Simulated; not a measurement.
# RaS (WC type): the equilibrium volume

Aim: the volume at which the pressure of RaS (WC type) vanishes. The cell was built by placing the elements on the sites of a structure type; the runs don't test whether it is the stable form.

Computed with an electronic-structure code (DFT PBEsol, scalar-relativistic, plane waves, PAW, unless a step's input says otherwise).

## Step 1: The starting structure

The structure is hexagonal, space group P-6m2 (No. 187). The conventional cell has a = 4.562 Å, b = 4.562 Å, c = 4.452 Å, α = 90.00°, β = 90.00°, γ = 120.00°. Around Ra (site symmetry -6m2) lie 6 S at 3.45 Å. Around S (site symmetry -6m2) lie 6 Ra at 3.45 Å.

Structure file:

```cif
data_structure
_symmetry_space_group_name_H-M 'P-6m2'
_symmetry_Int_Tables_number 187
_cell_length_a 4.5621
_cell_length_b 4.5621
_cell_length_c 4.4523
_cell_angle_alpha 90.000
_cell_angle_beta 90.000
_cell_angle_gamma 120.000
_cell_volume 80.25
loop_
_atom_site_label
_atom_site_type_symbol
_atom_site_symmetry_multiplicity
_atom_site_Wyckoff_symbol
_atom_site_fract_x
_atom_site_fract_y
_atom_site_fract_z
_atom_site_occupancy
Ra1 Ra 1 a 0.00000 0.00000 0.00000 1
S1 S 1 f 0.66667 0.33333 0.50000 1
```

## Step 2: At the starting volume (PBEsol, 6×6×4 mesh)

input.yaml

```yaml
crystal:
  lattice:
    - [4.5620563562, 0.0, 0.0]
    - [-2.281028178, 3.9508566979, 0.0]
    - [0.0, 0.0, 4.4523409806]
  atoms:
    - { symbol: Ra, position: [0.0, 0.0, 0.0] }
    - { symbol: S, position: [0.6666666667, 0.3333333333, 0.5] }
basis:
  ecutwfc: 600
  ecutrho_ratio: 5
kpoints:
  mp_grid: { grid: [6, 6, 4] }
hamiltonian:
  xc: pbesol
scf:
  occupations: { method: gaussian, width: 0.05 }
output:
  forces: true
  stress: true
  eigenvalues: true
```

Standard output, shortened:

```text
Warning: RAYON_NUM_THREADS=4 ignored (pool sized by the plan → 4); use --threads N
[...]
Pseudopotentials: kind: paw
Pseudopotential: Ra, paw, valence charge 20, recommended cutoff 540 eV (normal), Ra.paw
Pseudopotential: S, paw, valence charge 6, recommended cutoff 420 eV (normal), S.paw
Functional definition: PBEsol
[...]
Crystal: 2 atoms, lattice volume = 80.249 Å³
Basis set: ecut = 600 eV, 2651 PW (Γ), exchange–correlation on 90×90×80 points (8 copies of the dense FFT grid, shifted against one another)
Bands: 17, of which v1, the nominal top of the filled ones, is band 13 counted from 1 (12 counted from 0)
Symmetry: 12 space group operations
Space group: P-6m2 (ITA 187), of the structure as read, at distance tolerance 4.3e-5 Å
[...]
SCF converged after 7 iterations
Free energy (F): -16073.718346 eV
[...]
E sigma→0 (E₀):  -16073.718346 eV
Fermi energy:    6.795425 eV
[...]
--- Forces (eV/Å), atoms counted from 1 ---
  atom   1  Ra     0.00000000     0.00000000     0.00000000
  atom   2  S      0.00000000     0.00000000     0.00000000
[...]
--- Stress (GPa, compression-positive) ---
       -3.049559       0.000000       0.000000
        0.000000      -3.049559       0.000000
        0.000000       0.000000      -8.754781
  P = ⅓ Tr σ = -4.9513 GPa (-49.513 kbar)
--- Band table (eV; the first three rows and the last of 21) ---
  k-point 0: bands = ["-56.7255", "-56.7255", "-56.6967", "-56.6967", "-56.6958", "-22.7440", "-4.2887", "-4.2887", "-4.2199", "-4.1451", "5.7923", "5.7923", "5.9961", "7.5947", "8.9140", "11.3889", "11.3889"]
[...]
```

It took 11 s on 4 threads of an x86-64 CPU, shared host; peak memory 0.51 GiB.

In short: volume 40.125 Å³/atom, pressure -4.95 GPa, gap on the mesh 1.60 eV.

## Step 3: Shape and atoms relaxed at this volume (PBEsol, 6×6×4 mesh)

input.yaml: that of step 2 with these lines changed.

```diff
@@ -2,4 +2,4 @@
   lattice:
-    - [4.5620563562, 0.0, 0.0]
-    - [-2.281028178, 3.9508566979, 0.0]
+    - [4.5620563562, -1.0e-10, 0.0]
+    - [-2.281028178, 3.950856698, 0.0]
     - [0.0, 0.0, 4.4523409806]
@@ -21 +21,5 @@
   eigenvalues: true
+relax:
+  f_tol: 0.04
+  max_steps: 40
+  cell: { stress_tol: 0.4, fix: [volume] }
```

Standard output:

```text
Warning: RAYON_NUM_THREADS=4 ignored (pool sized by the plan → 4); use --threads N
Engine: dft, x86_64-unknown-linux-gnu
[... 4 set-up lines as earlier in the session ...]
  exchange = pbesol_x
  correlation = pbesol_c
Crystal: 2 atoms, lattice volume = 80.249 Å³
Basis set: ecut = 600 eV, 2651 PW (Γ), exchange–correlation on 90×90×80 points (8 copies of the dense FFT grid, shifted against one another)
Bands: 17, of which v1, the nominal top of the filled ones, is band 13 counted from 1 (12 counted from 0)
[... 2 set-up lines as earlier in the session ...]
k-points: 21 of 144 (time reversal used)
Non-local potential: Ra, projectors of the file, l = 0: 3, l = 1: 3, l = 2: 3, l = 3: 3
Non-local potential: S, projectors of the file, l = 0: 2, l = 1: 2, l = 2: 2
PAW form: soft (Blöchl's): semilocal exchange-correlation on the pseudo side does not see the compensation charge
PAW frozen core: Ra, regenerated for the run's functional, and the local potential with it (the file was generated under x = pbe(κ = 0.804, μ = 0.2195149727645171), c = pbe(β = 0.06672455060314922))
PAW frozen core: S, regenerated for the run's functional, and the local potential with it (the file was generated under x = pbe(κ = 0.804, μ = 0.2195149727645171), c = pbe(β = 0.06672455060314922))
PAW one-centre angular grid: Ra, 590 points (default); XC on 64 Gauss nodes
PAW one-centre angular grid: S, 110 points (default); XC on 64 Gauss nodes
Initial density: superposition of atomic densities (chi_scale 0.1, normalization cell, long waves kept (reshape's long-wave potential 0.00 eV rms))
Initial wavefunctions: pseudopotential atomic-orbital guess
Functional: x = pbesol(κ = 0.804, μ = 0.12345679012345678), c = pbesol(β = 0.046)
SCF iter   1: F=—  HF=-16073.959138 eV  |F-HF|=—  |Δ(HF+E_count)|=         —  Δρ=2.41e-2  dr2=8.07e-1  ethr=3.10e-3  ⟨swp⟩=7.9  Hψ=2351  notcnv=0
preconditioner: auto → Resta (q_TF=auto, 2.261 Å⁻¹)  ε∞=3.0  [insulator: Δε(μ)=1.246 eV  Ē_g=10.920 eV  σ=0.050 eV  W_gap=1.00  n_scr=20 (ndim 8)  ℏωp=15.5 eV  f_vac=0.000  D(μ)=0.00/eV (n_scr^D=0)  ε∞_Penn≈3.0]
SCF iter   2: F=—  HF=-16073.749363 eV  |F-HF|=—  |Δ(HF+E_count)|=   2.10e-1  Δρ=1.13e-2  dr2=1.95e-1  ethr=3.10e-3  ⟨swp⟩=3.1  Hψ=699  notcnv=0
SCF iter   3: F=—  HF=-16073.710533 eV  |F-HF|=—  |Δ(HF+E_count)|=   3.88e-2  Δρ=4.15e-3  dr2=2.29e-2  ethr=7.51e-4  ⟨swp⟩=3.0  Hψ=640  notcnv=0
SCF iter   4: F=—  HF=-16073.716566 eV  |F-HF|=—  |Δ(HF+E_count)|=   6.03e-3  Δρ=1.08e-3  dr2=1.66e-3  ethr=8.80e-5  ⟨swp⟩=2.0  Hψ=577  notcnv=0
SCF iter   5: F=—  HF=-16073.718208 eV  |F-HF|=—  |Δ(HF+E_count)|=   1.64e-3  Δρ=2.40e-4  dr2=6.33e-5  ethr=6.38e-6  ⟨swp⟩=2.0  Hψ=566  notcnv=0
SCF iter   6: F=—  HF=-16073.718339 eV  |F-HF|=—  |Δ(HF+E_count)|=   1.31e-4  Δρ=5.81e-5  dr2=3.78e-6  ethr=2.44e-7  ⟨swp⟩=2.1  Hψ=524  notcnv=0
SCF iter   7: F=-16073.718346 eV  HF=-16073.718346 eV  |F-HF|=5.79e-8  |Δ(HF+E_count)|=   7.16e-6  Δρ=7.86e-6  dr2=3.69e-8  ethr=3.85e-10  ⟨swp⟩=6.9  Hψ=2421  notcnv=0
SCF 1 converged in 7 iterations: F = -16073.718346 eV  dr2 = 3.69e-8
relax step   1: F+E_penalty+E_count = -16073.71834619 eV  Δ(F+E_penalty+E_count) = +0.000e0 eV  max|allowed force component| = 4.626e-17 eV/Å  Δτ_max = 0.0000 Å  P = -4.951 GPa  Ω = 80.249 Å³  fix = [volume]  reactions: volume -4.951 GPa  (7 SCF iters, dr2 threshold 1.00e-7 eV, accepted)
[... 11 lines left out ...]
relax step   2: F+E_penalty+E_count = -16073.79658913 eV  Δ(F+E_penalty+E_count) = -7.824e-2 eV  max|allowed force component| = 1.850e-17 eV/Å  Δτ_max = 0.0000 Å  P = -4.650 GPa  Ω = 80.249 Å³  energy of the carried Pulay correction = -4.511e-8 eV  fix = [volume]  reactions: volume -4.650 GPa  (5 SCF iters, dr2 threshold 2.00e-7 eV, accepted)
[... 7 lines left out ...]
relax step   3: F+E_penalty+E_count = -16073.79767647 eV  Δ(F+E_penalty+E_count) = -1.087e-3 eV  max|allowed force component| = 3.238e-17 eV/Å  Δτ_max = 0.0000 Å  P = -4.614 GPa  Ω = 80.249 Å³  energy of the carried Pulay correction = -5.109e-8 eV  fix = [volume]  reactions: volume -4.614 GPa  (4 SCF iters, dr2 threshold 2.00e-7 eV, accepted)
[... 8 lines left out ...]
relax step   4: F+E_penalty+E_count = -16073.79767659 eV  Δ(F+E_penalty+E_count) = -1.263e-7 eV  max|allowed force component| = 2.313e-17 eV/Å  Δτ_max = 0.0000 Å  P = -4.614 GPa  Ω = 80.249 Å³  fix = [volume]  reactions: volume -4.614 GPa  stress off target by 8.84e-3 GPa on what of the cell is left free  SCF on the basis re-selected at this cell (its energy is not comparable with the rows above)  (4 SCF iters)
basis re-selected at this cell: Δ(F+E_penalty+E_count) = -1.263e-7 eV, ΔP = +0.000 GPa vs the last step (what re-selecting the basis moved, of the pressure what is left beyond the Pulay correction that the steps carried, after the strain that the cell walked since its last selection, with what the two solves' SCF thresholds leave and, on support functions, any second-order correction that the steps lacked; it is no measure of the basis error at this ecutwfc). This SCF's stress stands 8.84e-3 GPa from its target on what of the cell is left free (relax.cell.stress_tol is 4.00e-1 GPa) and its largest allowed force component is 2.31e-17 eV/Å (relax.f_tol is 4.00e-2 eV/Å): within both
SCF converged after 4 iterations
Free energy (F): -16073.797677 eV
Harris-Foulkes:  -16073.797677 eV  (|F-HF|=8.15e-8)
Internal energy: -16073.797677 eV  (E = F + TS)
E sigma→0 (E₀):  -16073.797677 eV
Fermi energy:    7.057009 eV
--- Per-component energies (eV) ---
  E_band       = -614.399241
  E_kinetic    = 429.214406
  E_local      = -3403.542705  (includes V_loc(G=0)·N_el)
  E_nonlocal   = 516.355033
  E_hartree    = 1276.525033
  E_xc         = -689.502636
  E_vxc        = -282.294776  (∫ρ·V_xc dr)
  E_paw        = -11844.021675  (= ΣΔE_a)
  E_vpaw       = -427.181433  (= ΣTr[D̂ρ^β])
  E_aug_tail   = 0.000227  (compensation charges beyond the density's cutoff)
  E_ewald      = -2359.105524
  E_core_change = 0.280164  (= ΣΔE_core)
  E_smearing   = -0.000000  (= −TS)
  E_closure    = -0.000000  (closes the sum)
  Σ components = -16073.797677   (vs F -16073.797677, Δ=0.00e0)
--- Forces (eV/Å), atoms counted from 1 ---
  atom   1  Ra     0.00000000    -0.00000000     0.00000000
  atom   2  S     -0.00000000     0.00000000     0.00000000
  max |Σ_I F_I| component: 2.78e-17 eV/Å
--- Stress (GPa, compression-positive) ---
       -4.618306       0.000000       0.000000
        0.000000      -4.618306       0.000000
        0.000000       0.000000      -4.605049
  P = ⅓ Tr σ = -4.6139 GPa (-46.139 kbar)
--- Band table (eV; the first three rows and the last of 21) ---
  k-point 0: bands = ["-56.6516", "-56.6516", "-56.6435", "-56.6388", "-56.6388", "-22.6881", "-4.2679", "-4.2679", "-4.1869", "-4.1029", "5.5658", "5.5658", "6.2082", "7.9058", "8.6080", "11.5701", "11.5701"]
  k-point 1: bands = ["-56.6516", "-56.6516", "-56.6433", "-56.6389", "-56.6389", "-22.6739", "-5.0492", "-4.2241", "-4.2241", "-3.3435", "4.8568", "5.6082", "5.6082", "9.2484", "10.0181", "10.5210", "10.5210"]
  k-point 2: bands = ["-56.6516", "-56.6516", "-56.6432", "-56.6389", "-56.6389", "-22.6595", "-5.4612", "-4.1793", "-4.1793", "-3.0069", "4.0326", "5.6309", "5.6309", "10.3476", "10.3476", "10.4150", "10.9659"]
  k-point 20: bands = ["-56.6516", "-56.6516", "-56.6432", "-56.6389", "-56.6389", "-22.6444", "-4.7239", "-4.4968", "-4.4357", "-3.9623", "4.5785", "5.0899", "5.9416", "10.2503", "11.3250", "11.3683", "12.0473"]
--- Relaxed structure (3 steps of the walk, 3 accepted, 1 SCFs on fresh bases) ---
  F+E_penalty+E_count = -16073.79767659 eV   max|allowed force component| = 2.313e-17 eV/Å   (the final SCF, on the basis selected at the relaxed cell)
  cell:  # Å, volume = 80.2491 Å³
    - [4.69174473546465, -1.1079780270115937e-10, 0.0]
    - [-2.3458723676363715, 4.063170129039687, 0.0]
    - [0.0, 0.0, 4.209601236615314]
  atoms:
    - { symbol: Ra, position: [-3.700743415524894e-17, -6.499619672330519e-34, 0.0] }
    - { symbol: S, position: [0.6666666666666665, 0.33333333333333337, 0.5] }
```

It took 37 s on 4 threads of an x86-64 CPU, shared host; peak memory 0.55 GiB.

How the relaxation went:

```csv
step,energy from step 1 (meV/atom),largest force component (eV/Å),pressure (GPa),volume (Å³/atom)
1,0.0,0.000,-4.95,40.125
2,-39.1,0.000,-4.65,40.125
3,-39.7,0.000,-4.61,40.125
4,-39.7,0.000,-4.61,40.125
```

Step 1 is the start. Step 4 repeats the geometry before it on a plane-wave basis chosen anew for the final cell, which leaves the energy as it was.

This gives: volume 40.125 Å³/atom, pressure -4.61 GPa, mesh gap 1.70 eV.

## Step 4: Next volume: 38.890 Å³/atom, shape and atoms relaxed (PBEsol, 6×6×4 mesh)

input.yaml: that of step 3 with these lines changed.

```diff
@@ -2,5 +2,5 @@
   lattice:
-    - [4.5620563562, -1.0e-10, 0.0]
-    - [-2.281028178, 3.950856698, 0.0]
-    - [0.0, 0.0, 4.4523409806]
+    - [4.6431380595, -1.0e-10, 0.0]
+    - [-2.3215690297, 4.0210755129, 0.0]
+    - [0.0, 0.0, 4.1659895879]
   atoms:
```

Standard output:

```text
Warning: RAYON_NUM_THREADS=4 ignored (pool sized by the plan → 4); use --threads N
[... 7 set-up lines as earlier in the session ...]
Crystal: 2 atoms, lattice volume = 77.781 Å³
Basis set: ecut = 600 eV, 2585 PW (Γ), exchange–correlation on 90×90×80 points (8 copies of the dense FFT grid, shifted against one another)
Bands: 17, of which v1, the nominal top of the filled ones, is band 13 counted from 1 (12 counted from 0)
[... 2 set-up lines as earlier in the session ...]
k-points: 21 of 144 (time reversal used)
[... 10 set-up lines as earlier in the session ...]
SCF iter   1: F=—  HF=-16074.114695 eV  |F-HF|=—  |Δ(HF+E_count)|=         —  Δρ=2.43e-2  dr2=8.11e-1  ethr=3.10e-3  ⟨swp⟩=7.5  Hψ=2298  notcnv=0
preconditioner: auto → Resta (q_TF=auto, 2.273 Å⁻¹)  ε∞=3.0  [insulator: Δε(μ)=1.467 eV  Ē_g=11.037 eV  σ=0.050 eV  W_gap=1.00  n_scr=20 (ndim 8)  ℏωp=15.8 eV  f_vac=0.000  D(μ)=0.00/eV (n_scr^D=0)  ε∞_Penn≈3.0]
SCF iter   2: F=—  HF=-16073.900951 eV  |F-HF|=—  |Δ(HF+E_count)|=   2.14e-1  Δρ=1.16e-2  dr2=2.08e-1  ethr=3.10e-3  ⟨swp⟩=3.0  Hψ=679  notcnv=0
SCF iter   3: F=—  HF=-16073.856532 eV  |F-HF|=—  |Δ(HF+E_count)|=   4.44e-2  Δρ=4.02e-3  dr2=2.16e-2  ethr=8.00e-4  ⟨swp⟩=3.0  Hψ=659  notcnv=0
SCF iter   4: F=—  HF=-16073.862273 eV  |F-HF|=—  |Δ(HF+E_count)|=   5.74e-3  Δρ=1.10e-3  dr2=1.70e-3  ethr=8.31e-5  ⟨swp⟩=2.2  Hψ=576  notcnv=0
SCF iter   5: F=—  HF=-16073.864026 eV  |F-HF|=—  |Δ(HF+E_count)|=   1.75e-3  Δρ=2.42e-4  dr2=6.14e-5  ethr=6.56e-6  ⟨swp⟩=2.0  Hψ=554  notcnv=0
SCF iter   6: F=—  HF=-16073.864159 eV  |F-HF|=—  |Δ(HF+E_count)|=   1.33e-4  Δρ=5.91e-5  dr2=3.56e-6  ethr=2.36e-7  ⟨swp⟩=2.0  Hψ=516  notcnv=0
SCF iter   7: F=-16073.864168 eV  HF=-16073.864167 eV  |F-HF|=4.84e-8  |Δ(HF+E_count)|=   8.42e-6  Δρ=7.39e-6  dr2=2.92e-8  ethr=3.85e-10  ⟨swp⟩=7.0  Hψ=2410  notcnv=0
SCF 1 converged in 7 iterations: F = -16073.864168 eV  dr2 = 2.92e-8
relax step   1: F+E_penalty+E_count = -16073.86416752 eV  Δ(F+E_penalty+E_count) = +0.000e0 eV  max|allowed force component| = 4.626e-18 eV/Å  Δτ_max = 0.0000 Å  P = -3.997 GPa  Ω = 77.781 Å³  fix = [volume]  reactions: volume -3.997 GPa  (7 SCF iters, dr2 threshold 1.00e-7 eV, accepted)
Initial density: handed on by an earlier stage of this run
Initial wavefunctions: pseudopotential atomic-orbital guess (no wavefunctions were taken with the density)
iter 1 solved again at ethr=2.26e-7 eV; its pass at ethr=3.10e-3 eV (dr2=5.88e-5 eV) is discarded
SCF iter   1: F=—  HF=-16073.864173 eV  |F-HF|=—  |Δ(HF+E_count)|=         —  Δρ=7.53e-6  dr2=3.03e-8  ethr=2.26e-7  ⟨swp⟩=3.4  Hψ=3345  notcnv=0
eigensolver tolerance schedule: the retry pair's looser diagonalisation over-reported the residual by 1940.45 of it (diagonalisation noise at 0.16 of the residual, at the tolerance the schedule requests for it); recorded, not acted on — ethr = c·dr2/N_el stays at c = 1.0e-1
preconditioner: auto → Resta (q_TF=auto, 2.273 Å⁻¹)  ε∞=3.0  [insulator: Δε(μ)=1.763 eV  Ē_g=11.017 eV  σ=0.050 eV  W_gap=1.00  n_scr=20 (ndim 8)  ℏωp=15.8 eV  f_vac=0.078  D(μ)=0.00/eV (n_scr^D=0)  ε∞_Penn≈3.0]
SCF iter   2: F=—  HF=-16073.864168 eV  |F-HF|=—  |Δ(HF+E_count)|=   5.71e-6  Δρ=4.37e-6  dr2=1.21e-8  ethr=1.17e-10  ⟨swp⟩=3.1  Hψ=828  notcnv=0
SCF iter   3: F=-16073.864168 eV  HF=-16073.864168 eV  |F-HF|=6.55e-10  |Δ(HF+E_count)|=   2.24e-8  Δρ=9.33e-7  dr2=1.16e-9  ethr=4.92e-12  ⟨swp⟩=5.5  Hψ=1985  notcnv=0
SCF 2 converged in 3 iterations: F = -16073.864168 eV  dr2 = 1.16e-9
relax step   2: F+E_penalty+E_count = -16073.86416753 eV  Δ(F+E_penalty+E_count) = -5.790e-9 eV  max|allowed force component| = 2.313e-17 eV/Å  Δτ_max = 0.0000 Å  P = -3.997 GPa  Ω = 77.781 Å³  fix = [volume]  reactions: volume -3.997 GPa  stress off target by 1.26e-1 GPa on what of the cell is left free  SCF on the basis re-selected at this cell (its energy is not comparable with the rows above)  (3 SCF iters)
basis re-selected at this cell: Δ(F+E_penalty+E_count) = -5.790e-9 eV, ΔP = +0.000 GPa vs the last step (what re-selecting the basis moved, of the pressure what is left beyond the Pulay correction that the steps carried, after the strain that the cell walked since its last selection, with what the two solves' SCF thresholds leave and, on support functions, any second-order correction that the steps lacked; it is no measure of the basis error at this ecutwfc). This SCF's stress stands 1.26e-1 GPa from its target on what of the cell is left free (relax.cell.stress_tol is 4.00e-1 GPa) and its largest allowed force component is 2.31e-17 eV/Å (relax.f_tol is 4.00e-2 eV/Å): within both
SCF converged after 3 iterations
Free energy (F): -16073.864168 eV
Harris-Foulkes:  -16073.864168 eV  (|F-HF|=6.55e-10)
Internal energy: -16073.864168 eV  (E = F + TS)
E sigma→0 (E₀):  -16073.864168 eV
Fermi energy:    7.409158 eV
--- Per-component energies (eV) ---
  E_band       = -604.935542
  E_kinetic    = 429.918536
  E_local      = -3364.286011  (includes V_loc(G=0)·N_el)
  E_nonlocal   = 516.446633
  E_hartree    = 1261.471270
  E_xc         = -689.842930
  E_vxc        = -282.747886  (∫ρ·V_xc dr)
  E_paw        = -11844.050245  (= ΣΔE_a)
  E_vpaw       = -427.208832  (= ΣTr[D̂ρ^β])
  E_aug_tail   = 0.000227  (compensation charges beyond the density's cutoff)
  E_ewald      = -2383.801813
  E_core_change = 0.280164  (= ΣΔE_core)
  E_smearing   = -0.000000  (= −TS)
  E_closure    = -0.000000  (closes the sum)
  Σ components = -16073.864168   (vs F -16073.864168, Δ=0.00e0)
--- Forces (eV/Å), atoms counted from 1 ---
  atom   1  Ra     0.00000000     0.00000000     0.00000000
  atom   2  S     -0.00000000    -0.00000000     0.00000000
  max |Σ_I F_I| component: 9.25e-18 eV/Å
--- Stress (GPa, compression-positive) ---
       -4.059867       0.000000       0.000000
        0.000000      -4.059867       0.000000
        0.000000       0.000000      -3.871130
  P = ⅓ Tr σ = -3.9970 GPa (-39.970 kbar)
--- Band table (eV; the first three rows and the last of 21) ---
  k-point 0: bands = ["-56.2365", "-56.2365", "-56.2284", "-56.2235", "-56.2235", "-22.2875", "-3.9331", "-3.8700", "-3.8700", "-3.6973", "5.8414", "5.8414", "6.5279", "8.2905", "8.9075", "11.9661", "11.9661"]
  k-point 1: bands = ["-56.2365", "-56.2365", "-56.2282", "-56.2236", "-56.2236", "-22.2711", "-4.7743", "-3.8208", "-3.8208", "-2.9680", "5.1296", "5.8831", "5.8831", "9.6382", "10.3749", "10.8642", "10.8642"]
  k-point 2: bands = ["-56.2365", "-56.2365", "-56.2281", "-56.2236", "-56.2236", "-22.2545", "-5.2081", "-3.7705", "-3.7705", "-2.6134", "4.2687", "5.9027", "5.9027", "10.6876", "10.6876", "10.8006", "11.3107"]
  k-point 20: bands = ["-56.2364", "-56.2364", "-56.2280", "-56.2236", "-56.2236", "-22.2368", "-4.3787", "-4.1278", "-4.0560", "-3.6957", "4.8026", "5.3820", "6.2716", "10.6248", "11.7266", "11.7951", "12.4253"]
--- Relaxed structure (1 steps of the walk, 1 accepted, 1 SCFs on fresh bases) ---
  F+E_penalty+E_count = -16073.86416753 eV   max|allowed force component| = 2.313e-17 eV/Å   (the final SCF, on the basis selected at the relaxed cell)
  cell:  # Å, volume = 77.7807 Å³
    - [4.643138059525761, -7.886767018546862e-11, 0.0]
    - [-2.321569029694579, 4.021075512867125, 0.0]
    - [0.0, 0.0, 4.1659895879]
  atoms:
    - { symbol: Ra, position: [-3.700743415524894e-17, 0.0, 0.0] }
    - { symbol: S, position: [0.6666666666666667, 0.3333333333333333, 0.5] }
```

Run time: 20 s. Hardware: 4 threads of an x86-64 CPU, shared host; peak memory 0.53 GiB.

Step by step:

```csv
step,energy from step 1 (meV/atom),largest force component (eV/Å),pressure (GPa),volume (Å³/atom)
1,0.0,0.000,-4.00,38.890
2,0.0,0.000,-4.00,38.890
```

Step 1 is the start. Step 2 repeats the geometry before it on a plane-wave basis chosen anew for the final cell, which leaves the energy as it was. The run keeps the 12 symmetry operations that it found, so it can't reach a distortion that breaks them.

This gives: volume 38.890 Å³/atom, pressure -4.00 GPa, gap on the mesh 1.76 eV.

[end of part 1 of 4]
